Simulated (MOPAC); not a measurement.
# PM3(4 orbitals) (COSMO ε = 40, active occupied 2, ci CISDT, root 1, solvent radius 0.5 angstrom) run of SiCl2OF (SMILES [O][Si](F)(Cl)Cl), part 2 of 2

MOPAC 23.2.5. The steps go on from the part before.

### 3 The distorted shape, same level

Contents of mol.sdf:

```

     RDKit          3D

  5  4  0  0  0  0  0  0  0  0999 V2000
    1.2998   -1.1422    0.2272 O   0  0  0  0  0  1  0  0  0  0  0  0
    0.0966   -0.0586   -0.0519 Si  0  0  0  0  0  4  0  0  0  0  0  0
   -0.9445    0.1755    1.3111 F   0  0  0  0  0  0  0  0  0  0  0  0
   -0.9940   -0.8371   -1.5523 Cl  0  0  0  0  0  0  0  0  0  0  0  0
    0.9703    1.7037   -0.4708 Cl  0  0  0  0  0  0  0  0  0  0  0  0
  2  1  1  0
  3  2  1  0
  4  2  1  0
  5  2  1  0
M  RAD  1   1   2
M  END
$$$$
```

Contents of run.mop:

```
PM3 C.I.=(4,2) 1SCF CISDT DOUBLET EPS=40 RSOLV=0.5 MECI NSPA=162 N**2=2.008 RHF AUX(PRECISION=6) THREADS=1


O    0.000000  1    0.000000  1    0.000000  1     0   0   0
Si   1.643100  1    0.000000  1    0.000000  1     1   0   0
F    1.731029  1  113.319250  1    0.000000  1     2   1   0
Cl   2.011634  1  105.573444  1  241.666489  1     2   1   3
Cl   2.011102  1  107.166566  1  118.869538  1     2   1   3
```

Started as:

```sh
$ obabel mol.sdf -omopin -xk "PM3 C.I.=(4,2) 1SCF CISDT DOUBLET EPS=40 RSOLV=0.5 MECI NSPA=162 N**2=2.008 RHF AUX(PRECISION=6) THREADS=1" -O run.mop
$ mopac run.mop
```

run.out:

```text
MOPAC v23.2.5
PM3 CALCULATION RESULTS

 *  PM3        - The PM3 Hamiltonian to be used
 *  CISDT      - C.I. USES 1, 2 AND 3 ELECTRON EXCITATIONS
 *  DOUBLET    - SPIN STATE DEFINED AS A DOUBLET
 *  RHF        - RESTRICTED HARTREE-FOCK CALCULATION
 *  C.I.=(N,M) - 2 DOUBLY FILLED LEVELS USED IN A C.I. INVOLVING 4 M.O.'S
 *  EPS=40     - USE COSMO IMPLICIT SOLVATION MODEL
 *  RSOLV=  0.500
 *  N**2=2.008 - USED IN COSMO-CI
 *  NSPA=  162
 *  1SCF       - DO 1 SCF AND THEN STOP
 *  THREADS=1  - MULTI-THREADING NOT USED
 *  AUX        - OUTPUT AUXILIARY INFORMATION
 *  MECI       - M.E.C.I. WORKING TO BE PRINTED
PM3 C.I.=(4,2) 1SCF CISDT DOUBLET EPS=40 RSOLV=0.5 MECI NSPA=162 N**2=2.008 RHF AUX(PRECISION=6) THREADS=1

  ATOM    CHEMICAL      BOND LENGTH      BOND ANGLE     TWIST ANGLE
 NUMBER    SYMBOL       (ANGSTROMS)      (DEGREES)       (DEGREES)
   (I)                     NA:I           NB:NA:I       NC:NB:NA:I       NA    NB    NC
     1       O          0.00000000  *    0.0000000  *    0.0000000  *     0     0     0
     2      Si          1.64310000  *    0.0000000  *    0.0000000  *     1     0     0
     3       F          1.73102900  *  113.3192500  *    0.0000000  *     2     1     0
     4      Cl          2.01163400  *  105.5734440  * -118.3335110  *     2     1     3
     5      Cl          2.01110200  *  107.1665660  *  118.8695380  *     2     1     3

          CARTESIAN COORDINATES

    NO.       ATOM           X           Y           Z

     1         O          0.0000      0.0000      0.0000
     2        Si          1.6431      0.0000      0.0000
     3         F          2.3283      1.5896      0.0000
     4        Cl          2.1832     -0.9197     -1.7056
     5        Cl          2.2367     -0.9277      1.6827

           Empirical Formula: O Si F Cl2  =     5 atoms

      MOLECULAR POINT GROUP   :   Cs

 DOUBLET STATE CALCULATION

      THERE ARE   15 DOUBLY FILLED LEVELS

      RHF CALCULATION, NO. OF DOUBLY OCCUPIED LEVELS = 15

                       NO. OF SINGLY OCCUPIED LEVELS =    1

 -------------------------------------------------------------------------------
 PM3 C.I.=(4,2) 1SCF CISDT DOUBLET EPS=40 RSOLV=0.5 MECI NSPA=162 N**2=2.008 RHF AUX(PRECISION=6) THREADS=1

     1SCF WAS SPECIFIED, SO BFGS WAS NOT USED
     SCF FIELD WAS ACHIEVED

                              PM3 CALCULATION

          FINAL HEAT OF FORMATION =       -187.05716 KCAL/MOL =    -782.64717 KJ/MOL
          VAN DER WAALS AREA      =        124.95 SQUARE ANGSTROMS

          DIELECTRIC ENERGY       =         -0.25109 EV
          COSMO AREA              =        124.95 SQUARE ANGSTROMS
          COSMO VOLUME            =        111.23 CUBIC ANGSTROMS

          IONIZATION POTENTIAL    =         10.232539 EV          STATE:   1 DOUBLET A"
          HOMO (SOMO) LUMO (EV)   =      -10.923 ( -7.401) -0.600
          NO. OF FILLED LEVELS    =         15
          AND NO. OF OPEN LEVELS  =          1
          MOLECULAR WEIGHT        =        133.9893         POINT GROUP:  Cs

          MOLECULAR DIMENSIONS (Angstroms)

            Atom       Atom       Distance
           Cl     5   Cl     4     3.38877
            F     3    O     1     2.81904
           Cl     4    O     1     2.00894

          SCF CALCULATIONS        =          2

          WALL-CLOCK TIME         =      0.035 SECONDS
          COMPUTATION TIME        =      0.034 SECONDS

  ATOM    CHEMICAL      BOND LENGTH      BOND ANGLE     TWIST ANGLE
 NUMBER    SYMBOL       (ANGSTROMS)      (DEGREES)       (DEGREES)
   (I)                     NA:I           NB:NA:I       NC:NB:NA:I       NA    NB    NC
     1       O          0.00000000  *    0.0000000  *    0.0000000  *     0     0     0
     2      Si          1.64310000  *    0.0000000  *    0.0000000  *     1     0     0
     3       F          1.73102900  *  113.3192500  *    0.0000000  *     2     1     0
     4      Cl          2.01163400  *  105.5734440  * -118.3335110  *     2     1     3
     5      Cl          2.01110200  *  107.1665660  *  118.8695380  *     2     1     3

                             CARTESIAN COORDINATES

   1    O        0.000000000     0.000000000     0.000000000
   2   Si        1.643100000     0.000000000     0.000000000
   3    F        2.328334851     1.589627188     0.000000000
   4   Cl        2.183170171    -0.919676912    -1.705634761
   5   Cl        2.236677887    -0.927736912     1.682706382

           Empirical Formula: O Si F Cl2  =     5 atoms

      MOLECULAR POINT GROUP   :   Cs

                  EIGENVALUES
 -55.52004 -55.41466 -32.82867 -20.52443 -16.32413 -15.66550 -15.58349 -14.85854
 -13.17736 -12.84383 -12.05980 -11.19669 -11.07340 -10.95989 -10.92320  -7.40116
  -0.59973   1.02987   1.35160   1.74865

              NET ATOMIC CHARGES AND DIPOLE CONTRIBUTIONS

  ATOM NO.   TYPE          CHARGE      No. of ELECS.   s-Pop       p-Pop
    1          O          -0.371761        6.3718     1.87997     4.49179
    2         Si           1.265159        2.7348     0.85434     1.88050
    3          F          -0.337556        7.3376     1.69614     5.64141
    4         Cl          -0.269728        7.2697     1.96812     5.30161
    5         Cl          -0.286115        7.2861     1.96787     5.31825
 DIPOLE           X         Y         Z       TOTAL
 POINT-CHG.     0.308    -0.111    -0.103     0.343
 HYBRID        -0.118     0.159     0.028     0.200
 SUM            0.190     0.049    -0.075     0.210

          ATOMIC ORBITAL ELECTRON POPULATIONS

     Atom    s        px        py        pz
    1  O   1.87997   1.51779   1.91859   1.05540
    2 Si   0.85434   0.60923   0.63887   0.63240
    3  F   1.69614   1.92653   1.74938   1.96550
    4 Cl   1.96812   1.90640   1.84201   1.55321
    5 Cl   1.96787   1.90357   1.83954   1.57514

          MULTI-ELECTRON CONFIGURATION INTERACTION CALCULATION

          COMPONENT OF SPIN  =  0.5

           NO OF CONFIGURATIONS CONSIDERED = 24

 CONFIGURATIONS CONSIDERED IN C.I.
 M.O. NUMBER :        14  15  16  17
          ENERGY

              1        1   1   1   0
         -2.5769       1   1   0   0

              2        1   1   1   0
          1.2115       1   0   1   0

              3        1   1   1   0
          2.1560       1   0   0   1

              4        1   1   1   0
          0.6070       0   1   1   0

              5        1   1   1   0
          2.2040       0   1   0   1

              6        1   1   1   0
          5.0001       0   0   1   1

              7        1   1   0   1
          4.2582       1   1   0   0

              8        1   1   0   1
          2.1293       1   0   1   0

              9        1   1   0   1
          9.0088       1   0   0   1

             10        1   1   0   1
          2.3335       0   1   1   0

             11        1   1   0   1
          9.8655       0   1   0   1

             12        1   1   0   1
          6.7443       0   0   1   1

             13        1   0   1   1
          2.0753       1   1   0   0

             14        1   0   1   1
          6.2576       1   0   1   0

             15        1   0   1   1
          7.2198       1   0   0   1

             16        1   0   1   1
          5.5803       0   1   1   0

             17        1   0   1   1
          7.1949       0   1   0   1

             18        1   0   1   1
         10.3850       0   0   1   1

             19        0   1   1   1
          2.2507       1   1   0   0

             20        0   1   1   1
          5.5515       1   0   1   0

             21        0   1   1   1
          7.3224       1   0   0   1

             22        0   1   1   1
          5.0619       0   1   1   0

             23        0   1   1   1
          7.4852       0   1   0   1

             24        0   1   1   1
          9.7938       0   0   1   1

  STATE       ENERGY (EV)        Q.N.  SPIN   SYMMETRY              POLARIZATION
         ABSOLUTE     RELATIVE                                X           Y           Z

    1+   -2.597546    0.000000     1+  DOUBLET     A"
    2     0.145864    2.743410     1   DOUBLET     A'        0.0006      0.0001      0.1480
    3     0.586714    3.184260     2   DOUBLET     A"        0.0168      0.0027      0.0002
    4     1.862004    4.459550     1   QUARTET     A'
    5     1.905059    4.502605     1   QUARTET     A"
    6     1.895528    4.493073     2   DOUBLET     A'        0.0000      0.0000      0.0866
    7     2.115395    4.712940     3   DOUBLET     A"        0.0194      0.0129      0.0010
    8     2.236111    4.833656     3   DOUBLET     A'        0.0002      0.0001      0.3265
    9     2.419929    5.017475     4   DOUBLET     A"        0.0005      0.0007      0.0032
   10     4.008011    6.605556     4   DOUBLET     A'        0.0001      0.0001      0.1490
   11     4.548660    7.146206     5   DOUBLET     A'        0.0000      0.0000      0.0215
   12     4.284922    6.882467     2   QUARTET     A"
   13     4.592066    7.189612     5   DOUBLET     A"        0.0016      0.0005      0.0000
   14     5.311300    7.908846     1   DOUBLET     ????      0.0000      0.0000      0.0001
   15     5.539843    8.137389     2   DOUBLET     ????      0.0000      0.0000      0.0005
   16     6.275828    8.873374     2   QUARTET     A'
   17     6.473854    9.071399     6   DOUBLET     A"        0.0001      0.0001      0.0000
   18     6.585242    9.182788     6   DOUBLET     A'        0.0000      0.0000      0.0007
   19     7.559806   10.157352     7   DOUBLET     A'        0.0000      0.0000      0.0001
   20     7.613208   10.210753     7   DOUBLET     A"        0.0001      0.0001      0.0000
   21     8.799703   11.397249     8   DOUBLET     A"
   22     9.610880   12.208426     8   DOUBLET     A'        0.0000      0.0000      0.0008
   23     9.409698   12.007243     9   DOUBLET     A"
   24     9.576956   12.174502     9   DOUBLET     A'

           'RELATIVE ENERGY' Is relative to the lowest state calculated.
           This may or may not be the ground state.
           The "+" symbol indicates the root used.

 *                    *
 * JOB ENDED NORMALLY *
 *                    *

 TOTAL JOB TIME:             0.04 SECONDS

 == MOPAC DONE ==
```

Wall time 0.06 s (1 thread of Intel Xeon 6975P-C (Granite Rapids), shared host).

The roots found:

```tsv
excited state	energy (eV)	label
1	2.743	doublet
2	3.184	doublet
3	4.460	quartet
4	4.503	quartet
5	4.493	doublet
6	4.713	doublet
7	4.834	doublet
8	5.017	doublet
9	6.606	doublet
10	7.146	doublet
11	6.882	quartet
12	7.190	doublet
13	7.909	doublet
14	8.137	doublet
15	8.873	quartet
16	9.071	doublet
17	9.183	doublet
18	10.157	doublet
19	10.211	doublet
20	11.397	doublet
```

### 4 Summary of results

What follows sums up all 2 parts.

At PM3(4 orbitals) (COSMO ε = 40, active occupied 2, ci CISDT, root 1, solvent radius 0.5 angstrom):

| quantity | value |
| --- | --- |
| first shape: dipole moment | 0.96 D |
| first shape: heat of formation | -196.0 kcal/mol |
| first shape: lowest excitation energy within this active space | 2.79 eV |
| distorted shape: dipole moment | 0.21 D |
| distorted shape: heat of formation | -187.1 kcal/mol |
| distorted shape: lowest excitation energy within this active space | 2.74 eV |
| energy change with the Si2–F3 bond stretched from 1.574 to 1.731 Å | 0.386 eV |

In words: With the Si2–F3 bond stretched from 1.574 to 1.731 Å the energy rises by 0.39 eV (37.3 kJ/mol). The first shape isn't relaxed at this level, so the change isn't measured from a minimum.
